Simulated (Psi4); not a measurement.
# GeSiH5 (SMILES [SiH2][GeH3]): UB3LYP/6-31G(d) (spherical functions)

What is the vertical doublet–quartet gap of GeSiH5 at UB3LYP/6-31G* (spherical functions)? Input form: a QCSchema input.

The calculation is run with Psi4 1.11.

5 further runs of the same task are left out: 4 that didn't finish, 1 set aside as unsound or not needed.

### Step 1. The molecule

The species is GeSiH5 (7 atoms), meant as a doublet with charge 0. SMILES: `[SiH2][GeH3]`. The coordinates come from a PBE0-D4/def2-TZVP relaxation.

Bond lengths: Si1–Ge2 2.370 Å, Si1–H3 1.489 Å, Si1–H4 1.489 Å, Ge2–H5 1.537 Å, Ge2–H6 1.541 Å, Ge2–H7 1.537 Å. Angles: Si1–Ge2–H5 109.6°, Si1–Ge2–H6 112.0°, Si1–Ge2–H7 109.7°, Ge2–Si1–H3 113.4°, Ge2–Si1–H4 113.3°, H5–Ge2–H6 108.4°, H5–Ge2–H7 108.7°, H6–Ge2–H7 108.4°, H3–Si1–H4 109.6°.

### Step 2. A single-point energy at UB3LYP/6-31G(d) (spherical functions)

job.json reads:

```json
{
  "schema_name": "qcschema_input",
  "schema_version": 1,
  "molecule": {
    "schema_name": "qcschema_molecule",
    "schema_version": 2,
    "symbols": ["Si", "Ge", "H", "H", "H", "H", "H"],
    "geometry": [-0.17895706, -2.69021411, -0.30878125, 0.54556393, 1.72853249, -0.18462624, 0.32730056, -3.97484993, 2.14276045, -2.75219713, -3.37259421, -1.21962924, 0.07010884, 2.8669035, -2.8138022, -1.19770842, 3.06683653, 1.7256979, 3.30116257, 2.24707333, 0.5720201],
    "molecular_charge": 0,
    "molecular_multiplicity": 2,
    "fix_symmetry": "c1"
  },
  "driver": "energy",
  "model": {
    "method": "b3lyp",
    "basis": "6-31G*"
  },
  "keywords": {
    "reference": "uks",
    "puream": true,
    "e_convergence": 1e-09,
    "d_convergence": 1e-08,
    "scf_type": "pk",
    "dft_radial_points": 99,
    "dft_spherical_points": 590,
    "maxiter": 100
  }
}
```

Run with:

```bash
$ psi4 --qcschema job.json -n 1 --memory 1600MB
```

stdout:

```text
[...]
  Running in c1 symmetry.
[...]
  Nuclear repulsion =  161.873842260582620
[...]
  Multiplicity = 2
[...]
  Nalpha       = 26
  Nbeta        = 25
[...]
    Number of basis functions: 60
[...]
   @UKS iter   1: -2367.65757618167618   -1.94445e+00   4.50976e-02 DIIS/ADIIS
[...]
   @UKS iter  12: -2369.20485528897916   -4.54747e-12   6.51486e-09 DIIS
[...]
   @S^2 Observed:                7.522350472E-01
[...]
    Orbital Energies [Eh]
    ---------------------
    Alpha Occupied:
       1A   -398.728255     2A    -66.122932     3A    -49.807704
       4A    -44.331175     5A    -44.330915     6A    -44.330897
       7A     -6.237032     8A     -5.286769     9A     -4.407474
      10A     -4.407201    11A     -4.407139    12A     -3.648468
      13A     -3.642835    14A     -3.642722    15A     -1.211566
      16A     -1.211359    17A     -1.210393    18A     -1.208710
      19A     -1.208634    20A     -0.579582    21A     -0.506960
      22A     -0.367113    23A     -0.351235    24A     -0.339920
      25A     -0.306476    26A     -0.215090
    Alpha Virtual:
[...]
  @UKS Final Energy: -2369.20485528897916
   => Energetics <=
    Nuclear Repulsion Energy =            161.8738422605826202
    One-Electron Energy =               -3620.5982789168142517
    Two-Electron Energy =                1171.4449856298456325
    DFT Exchange-Correlation Energy =     -81.9254042625931618
    Empirical Dispersion Energy =           0.0000000000000000
    VV10 Nonlocal Energy =                  0.0000000000000000
    Total Energy =                      -2369.2048552889791608
[...]
 Multipole Moments:
 ------------------------------------------------------------------------------------
     Multipole            Electronic (a.u.)      Nuclear  (a.u.)        Total (a.u.)
 ------------------------------------------------------------------------------------
 L = 1.  Multiply by 2.5417464519 to convert [e a0] to [Debye]
 Dipole X            :          2.0218207           -2.0235143           -0.0016936
 Dipole Y            :          6.9832456           -6.9605561            0.0226895
 Dipole Z            :         -0.6028953            0.6092153            0.0063200
 Magnitude           :                                                    0.0236141
[...]
```

The result, in JSON:

```text
{
 "driver": "energy",
 "model": {
  "method": "b3lyp",
  "basis": "6-31G*"
 },
 "success": true,
 "return_result": -2369.204855288979,
 "properties": {
  "calcinfo_nbasis": 60,
  "calcinfo_nmo": 60,
  "calcinfo_nalpha": 26,
  "calcinfo_nbeta": 25,
  "calcinfo_natom": 7,
  "nuclear_repulsion_energy": 161.87384226058262,
  "return_energy": -2369.204855288979,
  "scf_one_electron_energy": -3620.5982789168143,
  "scf_two_electron_energy": 1171.4449856298456,
  "scf_xc_energy": -81.92540426259316,
  "scf_dipole_moment": [-0.001693620476420854, 0.02268949135086018, 0.00632003835346151],
  "scf_total_energy": -2369.204855288979,
  "scf_iterations": 12
 }
}
```

Run time: 14 s. Hardware: 1 thread of Intel Xeon 6975P-C (Granite Rapids), shared host; peak memory 0.79 GiB.

### Step 3. The quartet: energy and gradient at UB3LYP/6-31G(d) (spherical functions)

geh5si.json reads:

```json
{
  "schema_name": "qcschema_input",
  "schema_version": 1,
  "molecule": {
    "schema_name": "qcschema_molecule",
    "schema_version": 2,
    "symbols": ["Si", "Ge", "H", "H", "H", "H", "H"],
    "geometry": [-0.17895706, -2.69021411, -0.30878125, 0.54556393, 1.72853249, -0.18462624, 0.32730056, -3.97484993, 2.14276045, -2.75219713, -3.37259421, -1.21962924, 0.07010884, 2.8669035, -2.8138022, -1.19770842, 3.06683653, 1.7256979, 3.30116257, 2.24707333, 0.5720201],
    "molecular_charge": 0,
    "molecular_multiplicity": 4,
    "fix_symmetry": "c1"
  },
  "driver": "gradient",
  "model": {
    "method": "b3lyp",
    "basis": "6-31G*"
  },
  "keywords": {
    "reference": "uks",
    "puream": true,
    "e_convergence": 1e-09,
    "d_convergence": 1e-08,
    "scf_type": "pk",
    "dft_radial_points": 99,
    "dft_spherical_points": 590,
    "maxiter": 100
  }
}
```

Run with:

```bash
$ psi4 --qcschema geh5si.json -n 1 --memory 1600MB
```

stdout:

```text
[...]
  Running in c1 symmetry.
[...]
  Nuclear repulsion =  161.873842260582620
[...]
  Multiplicity = 4
[...]
  Nalpha       = 27
  Nbeta        = 24
[...]
    Number of basis functions: 60
[...]
   @UKS iter   1: -2367.21901738072211   -1.50589e+00   4.55753e-02 DIIS/ADIIS
[...]
   @UKS iter  18: -2368.95475114740702   -6.82121e-11   9.51894e-09 DIIS
[...]
   @S^2 Observed:                3.752405456E+00
[...]
    Orbital Energies [Eh]
    ---------------------
    Alpha Occupied:
       1A   -398.745146     2A    -66.140065     3A    -49.825999
       4A    -44.351198     5A    -44.348246     6A    -44.347996
       7A     -6.256633     8A     -5.308197     9A     -4.432261
      10A     -4.424046    11A     -4.423407    12A     -3.669614
      13A     -3.666344    14A     -3.661519    15A     -1.235422
      16A     -1.232682    17A     -1.231949    18A     -1.225990
      19A     -1.225593    20A     -0.621703    21A     -0.537126
      22A     -0.395965    23A     -0.372721    24A     -0.365017
      25A     -0.359173    26A     -0.241898    27A     -0.063353
    Alpha Virtual:
[...]
  @UKS Final Energy: -2368.95475114740702
   => Energetics <=
    Nuclear Repulsion Energy =            161.8738422605826202
    One-Electron Energy =               -3619.4074218423043021
    Two-Electron Energy =                1170.4836042847030058
    DFT Exchange-Correlation Energy =     -81.9047758503881909
    Empirical Dispersion Energy =           0.0000000000000000
    VV10 Nonlocal Energy =                  0.0000000000000000
    Total Energy =                      -2368.9547511474070234
[...]
 Multipole Moments:
 ------------------------------------------------------------------------------------
     Multipole            Electronic (a.u.)      Nuclear  (a.u.)        Total (a.u.)
 ------------------------------------------------------------------------------------
 L = 1.  Multiply by 2.5417464519 to convert [e a0] to [Debye]
 Dipole X            :          1.9549890           -2.0235143           -0.0685253
 Dipole Y            :          6.7085998           -6.9605561           -0.2519563
 Dipole Z            :         -0.5915038            0.6092153            0.0177115
 Magnitude           :                                                    0.2617086
[...]
  -Total Gradient:
     Atom            X                  Y                   Z
    ------   -----------------  -----------------  -----------------
       1        0.024308677361     0.104228913617    -0.002918433257
       2       -0.017996632010    -0.108560429809    -0.003538049694
       3       -0.008987650274     0.004815727268    -0.006541687197
       4        0.006606614517     0.002551483777     0.010269221184
       5        0.003759211665    -0.002734847372     0.010903297258
       6        0.003970995082     0.000399852687    -0.003587547045
       7       -0.011660344292    -0.000699735349    -0.004587329948
[...]
```

The result, in JSON:

```text
{
 "driver": "gradient",
 "model": {
  "method": "b3lyp",
  "basis": "6-31G*"
 },
 "success": true,
 "return_result": [0.024308677361442377, 0.10422891361701075, -0.002918433256585251, -0.01799663201014537, -0.10856042980870559, -0.0035380496941298445, -0.008987650274367815, 0.0048157272680961, -0.006541687196844087, 0.006606614517187706, 0.002551483776978978, 0.010269221183727785, 0.0037592116653449963, -0.002734847371646129, 0.010903297257943659, 0.0039709950821461, 0.00039985268702164706, -0.0035875470451566943, -0.011660344291686067, -0.000699735349431567, -0.004587329948026315],
 "properties": {
  "calcinfo_nbasis": 60,
  "calcinfo_nmo": 60,
  "calcinfo_nalpha": 27,
  "calcinfo_nbeta": 24,
  "calcinfo_natom": 7,
  "nuclear_repulsion_energy": 161.87384226058262,
  "return_energy": -2368.954751147407,
  "return_gradient": [0.024308677361442377, 0.10422891361701075, -0.002918433256585251, -0.01799663201014537, -0.10856042980870559, -0.0035380496941298445, -0.008987650274367815, 0.0048157272680961, -0.006541687196844087, 0.006606614517187706, 0.002551483776978978, 0.010269221183727785, 0.0037592116653449963, -0.002734847371646129, 0.010903297257943659, 0.0039709950821461, 0.00039985268702164706, -0.0035875470451566943, -0.011660344291686067, -0.000699735349431567, -0.004587329948026315],
  "scf_one_electron_energy": -3619.4074218423043,
  "scf_two_electron_energy": 1170.483604284703,
  "scf_xc_energy": -81.90477585038819,
  "scf_dipole_moment": [-0.06852531224406766, -0.2519563391451305, 0.017711529321013275],
  "scf_total_energy": -2368.954751147407,
  "scf_total_gradient": [0.024308677361442377, 0.10422891361701075, -0.002918433256585251, -0.01799663201014537, -0.10856042980870559, -0.0035380496941298445, -0.008987650274367815, 0.0048157272680961, -0.006541687196844087, 0.006606614517187706, 0.002551483776978978, 0.010269221183727785, 0.0037592116653449963, -0.002734847371646129, 0.010903297257943659, 0.0039709950821461, 0.00039985268702164706, -0.0035875470451566943, -0.011660344291686067, -0.000699735349431567, -0.004587329948026315],
  "scf_iterations": 18
 }
}
```

Wall time 23 s (1 thread of Intel Xeon 6975P-C (Granite Rapids), shared host); peak memory 0.79 GiB.

### Step 4. What came out

Level: UB3LYP/6-31G* (spherical functions).

```
                                        quantity           value
                           doublet: total energy  -2369.20486 Eh
                          doublet: dipole moment          0.06 D
     doublet: HOMO energy (highest over α and β)        -5.85 eV
      doublet: LUMO energy (lowest over α and β)        -2.93 eV
                                   doublet: ⟨S²⟩           0.752
                           quartet: total energy  -2368.95475 Eh
                          quartet: dipole moment          0.67 D
     quartet: HOMO energy (highest over α and β)        -1.72 eV
                                   quartet: ⟨S²⟩           3.752
               quartet: largest force on an atom      5.662 eV/Å
vertical energy of the quartet above the doublet        6.806 eV
```

**Reading.** At this shape the quartet lies 6.81 eV (657 kJ/mol) above the doublet.
